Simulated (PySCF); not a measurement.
# C3H5AlF2: core binding energies at several levels of theory, part 4 of 4

PySCF 2.14.0. Atoms count from 0. Earlier steps stand in the parts before.

### 10 Core-electron binding energies: SCAN, non-relativistic

What the job is given:

```
{"job": {"kind": "xps", "x2c": false}, "charge": 0, "multiplicity": 1}
C     -1.625646     0.151079     0.605605
C     -0.878985    -0.635375    -0.173248
C      0.606758    -0.532707    -0.368791
Al     1.494940     0.699155     0.838808
F      2.876272     0.264935     1.648264
F      0.942189     2.238693     1.127076
H     -2.705783     0.006599     0.690895
H     -1.197062     0.988728     1.169885
H     -1.382840    -1.436279    -0.731288
H      0.832723    -0.246266    -1.414198
H      1.078972    -1.524316    -0.248632
```

Method: delta-SCF UKS SCAN, pcX-2 on the ionised atom, pcseg-1 elsewhere, non-relativistic.

The log of the run:

```text
ground state, core basis on atom 0 (C), 144 functions
  cycle   1  E = -559.25255249  |g| = 8.85e-01
  cycle   2  E = -558.94571291  |g| = 1.62e+00
  cycle   3  E = -559.39812972  |g| = 1.74e-01
  cycle   4  E = -559.40501091  |g| = 4.11e-02
  cycle   5  E = -559.40542178  |g| = 1.27e-02
  cycle   6  E = -559.40544928  |g| = 8.17e-03
  cycle   7  E = -559.40546404  |g| = 1.72e-03
  cycle   8  E = -559.40546453  |g| = 4.29e-04
  E(ground) = -559.43265765 Eh
hole in C 1s of atom 0
  cycle   1  E = -548.15952183  |g| = 1.50e+00
  cycle   2  E = -547.42724220  |g| = 1.83e+00
  cycle   3  E = -548.65337908  |g| = 4.11e-01
  cycle   4  E = -548.70680466  |g| = 2.23e-01
  cycle   5  E = -548.73276352  |g| = 5.19e-02
  cycle   6  E = -548.73405238  |g| = 1.75e-02
  cycle   7  E = -548.73418757  |g| = 1.02e-02
  cycle   8  E = -548.73424596  |g| = 3.35e-03
  cycle   9  E = -548.73425718  |g| = 2.78e-03
  cycle  10  E = -548.73426451  |g| = 1.20e-03
  cycle  11  E = -548.73426717  |g| = 3.58e-04
  E(ion) = -548.76074380 Eh   <S^2> = 0.7868   hole on atom = 1.000   binding energy = 290.398 eV
ground state, core basis on atom 1 (C), 144 functions
  cycle   1  E = -559.40566879  |g| = 4.76e-02
  cycle   2  E = -559.40483926  |g| = 6.35e-02
  cycle   3  E = -559.40578850  |g| = 2.15e-02
  cycle   4  E = -559.40590614  |g| = 6.50e-03
  cycle   5  E = -559.40591663  |g| = 7.66e-04
  cycle   6  E = -559.40591690  |g| = 3.75e-04
  E(ground) = -559.43306462 Eh
hole in C 1s of atom 1
  cycle   1  E = -548.13949872  |g| = 1.51e+00
  cycle   2  E = -547.31102331  |g| = 1.92e+00
  cycle   3  E = -548.59959398  |g| = 4.98e-01
  cycle   4  E = -548.66649779  |g| = 2.95e-01
  cycle   5  E = -548.71207594  |g| = 6.49e-02
  cycle   6  E = -548.71404389  |g| = 2.28e-02
  cycle   7  E = -548.71432165  |g| = 1.32e-02
  cycle   8  E = -548.71447332  |g| = 7.23e-03
  cycle   9  E = -548.71454891  |g| = 4.74e-03
  cycle  10  E = -548.71460754  |g| = 3.03e-03
  cycle  11  E = -548.71463368  |g| = 2.07e-03
  cycle  12  E = -548.71464020  |g| = 1.34e-03
  cycle  13  E = -548.71464293  |g| = 4.22e-04
  E(ion) = -548.74095804 Eh   <S^2> = 0.8274   hole on atom = 1.000   binding energy = 290.947 eV
ground state, core basis on atom 2 (C), 144 functions
  cycle   1  E = -559.40578447  |g| = 4.26e-02
  cycle   2  E = -559.40559758  |g| = 3.37e-02
  cycle   3  E = -559.40573033  |g| = 2.45e-02
  cycle   4  E = -559.40587927  |g| = 7.69e-03
  cycle   5  E = -559.40589623  |g| = 6.61e-04
  cycle   6  E = -559.40589726  |g| = 2.55e-04
  E(ground) = -559.43279732 Eh
hole in C 1s of atom 2
  cycle   1  E = -548.15474501  |g| = 1.51e+00
  cycle   2  E = -547.43049853  |g| = 1.85e+00
  cycle   3  E = -548.63366810  |g| = 4.50e-01
  cycle   4  E = -548.66022908  |g| = 3.62e-01
  cycle   5  E = -548.72656141  |g| = 5.54e-02
  cycle   6  E = -548.72774042  |g| = 2.41e-02
  cycle   7  E = -548.72797973  |g| = 1.10e-02
  cycle   8  E = -548.72801809  |g| = 5.25e-03
  cycle   9  E = -548.72803293  |g| = 1.35e-03
  cycle  10  E = -548.72803727  |g| = 9.13e-04
  cycle  11  E = -548.72804045  |g| = 6.83e-04
  cycle  12  E = -548.72804272  |g| = 6.49e-04
  cycle  13  E = -548.72804487  |g| = 4.63e-04
  E(ion) = -548.75395616 Eh   <S^2> = 0.7689   hole on atom = 1.000   binding energy = 290.586 eV
ground state, core basis on atom 3 (Al), 155 functions
  cycle   1  E = -559.44925990  |g| = 4.83e-02
  cycle   2  E = -559.44940637  |g| = 3.22e-02
  cycle   3  E = -559.44953494  |g| = 1.55e-02
  cycle   4  E = -559.44957441  |g| = 6.12e-03
  cycle   5  E = -559.44958202  |g| = 2.08e-03
  cycle   6  E = -559.44958247  |g| = 5.59e-04
  cycle   7  E = -559.44958254  |g| = 1.32e-04
  E(ground) = -559.44067287 Eh
hole in Al 1s of atom 3
  cycle   1  E = -500.95444132  |g| = 3.95e+00
  cycle   2  E = -499.97438607  |g| = 2.28e+00
  cycle   3  E = -497.68412608  |g| = 1.98e+00
  cycle   4  E = -501.54281819  |g| = 9.96e-01
  cycle   5  E = -501.90806670  |g| = 1.54e-01
  cycle   6  E = -501.91523099  |g| = 7.98e-02
  cycle   7  E = -501.91749836  |g| = 3.86e-02
  cycle   8  E = -501.91797624  |g| = 2.27e-02
  cycle   9  E = -501.91821775  |g| = 5.00e-03
  cycle  10  E = -501.91822872  |g| = 2.33e-03
  cycle  11  E = -501.91823065  |g| = 9.01e-04
  cycle  12  E = -501.91823113  |g| = 5.14e-04
  cycle  13  E = -501.91823141  |g| = 1.08e-04
  E(ion) = -501.91296184 Eh   <S^2> = 0.7517   hole on atom = 1.000   binding energy = 1565.409 eV
hole in Al 2p of atom 3
  cycle   1  E = -556.16637587  |g| = 1.07e+00
  cycle   2  E = -554.98234388  |g| = 1.37e+00
  cycle   3  E = -556.15908955  |g| = 6.30e-01
  cycle   4  E = -556.39913885  |g| = 1.43e-01
  cycle   5  E = -556.41434982  |g| = 7.87e-02
  cycle   6  E = -556.41706361  |g| = 3.39e-02
  cycle   7  E = -556.41742295  |g| = 1.84e-02
  cycle   8  E = -556.41756815  |g| = 5.49e-03
  cycle   9  E = -556.41758385  |g| = 1.68e-03
  cycle  10  E = -556.41758626  |g| = 8.55e-04
  cycle  11  E = -556.41758645  |g| = 2.83e-04
  E(ion) = -556.41673062 Eh   <S^2> = 0.7519   hole on atom = 1.004   binding energy = 82.286 eV
  2p3/2 = 81.853 eV   2p1/2 = 82.397 eV
ground state, core basis on atom 4 (F), 144 functions
  cycle   1  E = -559.44467295  |g| = 7.04e-02
  cycle   2  E = -559.44404476  |g| = 8.22e-02
  cycle   3  E = -559.44485704  |g| = 2.82e-02
  cycle   4  E = -559.44496464  |g| = 2.16e-03
  cycle   5  E = -559.44496615  |g| = 1.05e-03
  cycle   6  E = -559.44496582  |g| = 3.47e-04
  E(ground) = -559.47416514 Eh
hole in F 1s of atom 4
  cycle   1  E = -533.14908624  |g| = 2.57e+00
  cycle   2  E = -533.13588832  |g| = 2.09e+00
  cycle   3  E = -533.99337771  |g| = 3.25e-01
  cycle   4  E = -533.98701170  |g| = 3.06e-01
  cycle   5  E = -534.03171040  |g| = 5.86e-02
  cycle   6  E = -534.03288375  |g| = 3.27e-02
  cycle   7  E = -534.03345974  |g| = 9.29e-03
  cycle   8  E = -534.03348984  |g| = 3.67e-03
  cycle   9  E = -534.03349731  |g| = 1.02e-03
  cycle  10  E = -534.03349785  |g| = 3.58e-04
  E(ion) = -534.06974575 Eh   <S^2> = 0.7565   hole on atom = 1.000   binding energy = 691.289 eV
```

Run time: 38 s. Hardware: 1 thread of Arm Neoverse V1, shared host; peak memory 0.56 GiB.

Binding energies by hole, beside the orbital energy of the ground state; the difference holds orbital relaxation and, for a density functional, its self-interaction error:

| hole | stands for | environment | ΔSCF (eV; 2p as the shell's mean) | −ε (eV) | ⟨S²⟩ |
| --- | --- | --- | --- | --- | --- |
| C1s on C0 | C0 | terminal =CH2 carbon | 290.40 | 273.7 | 0.787 |
| C1s on C1 | C1 | alkene CH | 290.95 | 274.2 | 0.827 |
| C1s on C2 | C2 | allylic sp3 CH2 bonded to Al | 290.59 | 273.8 | 0.769 |
| Al1s on Al3 | Al3 | aluminium bonded to C, 2 F | 1565.41 | 1516.0 | 0.752 |
| Al2p on Al3 | Al3 | aluminium bonded to C, 2 F | 82.03 | 71.6 | 0.752 |
| F1s on F4 | F4, F5 | fluorine bonded to Al | 691.29 | 665.2 | 0.757 |

Each hole run stands for the others of its class of like atoms.

With the spin-orbit splitting: Al3 2p3/2 81.85, 2p1/2 82.40 eV. The table gives each 2p level as the mean over the whole 2p shell (two parts 2p3/2, one part 2p1/2), which differs a little from the single hole in the log.

### 11 Summary of results

What follows sums up all 4 parts.

```
                                                  quantity                               value
                                               point group                                  C1
                      rotational constants (main isotopes)                4.55, 1.82, 1.43 GHz
                          C1s binding energies, SCAN/pcX-2  C1 291.05, C2 290.70, C0 290.50 eV
                         Al1s binding energies, SCAN/pcX-2                      Al3 1568.56 eV
                         Al2p binding energies, SCAN/pcX-2                        Al3 81.98 eV
                          F1s binding energies, SCAN/pcX-2                        F4 691.93 eV
                         C1s binding energies, B3LYP/pcX-2  C1 291.18, C2 290.80, C0 290.66 eV
                        Al1s binding energies, B3LYP/pcX-2                      Al3 1567.47 eV
                        Al2p binding energies, B3LYP/pcX-2                        Al3 82.11 eV
                         F1s binding energies, B3LYP/pcX-2                        F4 691.65 eV
                          C1s binding energies, PBE0/pcX-2  C1 290.66, C2 290.31, C0 290.10 eV
                         Al1s binding energies, PBE0/pcX-2                      Al3 1566.69 eV
                         Al2p binding energies, PBE0/pcX-2                        Al3 81.85 eV
                          F1s binding energies, PBE0/pcX-2                        F4 691.00 eV
                           C1s binding energies, PBE/pcX-2  C1 290.28, C2 289.91, C0 289.71 eV
                          Al1s binding energies, PBE/pcX-2                      Al3 1565.51 eV
                          Al2p binding energies, PBE/pcX-2                        Al3 81.43 eV
                           F1s binding energies, PBE/pcX-2                        F4 690.72 eV
C1s binding energies, HF/pcX-2 (standing for 1 of 3 atoms)                        C2 290.52 eV
                           Al1s binding energies, HF/pcX-2                      Al3 1569.39 eV
                           Al2p binding energies, HF/pcX-2                        Al3 81.56 eV
                            F1s binding energies, HF/pcX-2                        F4 691.18 eV
                          C1s binding energies, SCAN/pcX-1  C1 291.07, C2 290.71, C0 290.53 eV
                         Al1s binding energies, SCAN/pcX-1                      Al3 1568.82 eV
                         Al2p binding energies, SCAN/pcX-1                        Al3 82.30 eV
                          F1s binding energies, SCAN/pcX-1                        F4 692.12 eV
                      C1s binding energies, SCAN/def2-TZVP  C1 291.47, C2 291.13, C0 290.93 eV
                     Al1s binding energies, SCAN/def2-TZVP                      Al3 1571.52 eV
                     Al2p binding energies, SCAN/def2-TZVP                        Al3 82.41 eV
                      F1s binding energies, SCAN/def2-TZVP                        F4 692.71 eV
        C1s binding energies, SCAN/pcX-2, non-relativistic  C1 290.95, C2 290.59, C0 290.40 eV
       Al1s binding energies, SCAN/pcX-2, non-relativistic                      Al3 1565.41 eV
       Al2p binding energies, SCAN/pcX-2, non-relativistic                        Al3 82.03 eV
        F1s binding energies, SCAN/pcX-2, non-relativistic                        F4 691.29 eV
```

What this shows: Single values in the summary come from the first sound run of each kind (SCAN/pcX-2), which need not be the best level. The start of the PBE0/def2-SVP relaxation was shaken at random by about 0.01 Å, so part of the energy gained, and of the first lengths quoted, undoes that. Relaxing lowered the energy by 0.201 eV in 12 steps; the close pair that moved most is C2–Al3, from 2.027 to 1.940 Å. At SCAN/pcX-2: C1 (alkene CH) binds its C1s electron 0.55 eV more tightly than C0 (terminal =CH2 carbon). At B3LYP/pcX-2: The C1s levels kept as sound span 0.52 eV, from C0 (terminal =CH2 carbon) up to C1 (alkene CH). At PBE0/pcX-2: The C1s levels kept as sound span 0.56 eV, from C0 (terminal =CH2 carbon) up to C1 (alkene CH). At PBE/pcX-2: The C1s levels kept as sound span 0.57 eV, from C0 (terminal =CH2 carbon) up to C1 (alkene CH). At SCAN/pcX-1: The C1s levels kept as sound span 0.54 eV, from C0 (terminal =CH2 carbon) up to C1 (alkene CH). At SCAN/def2-TZVP: C1 (alkene CH) binds its C1s electron 0.54 eV more tightly than C0 (terminal =CH2 carbon). At SCAN/pcX-2, non-relativistic: The C1s levels kept as sound span 0.55 eV, from C0 (terminal =CH2 carbon) up to C1 (alkene CH).
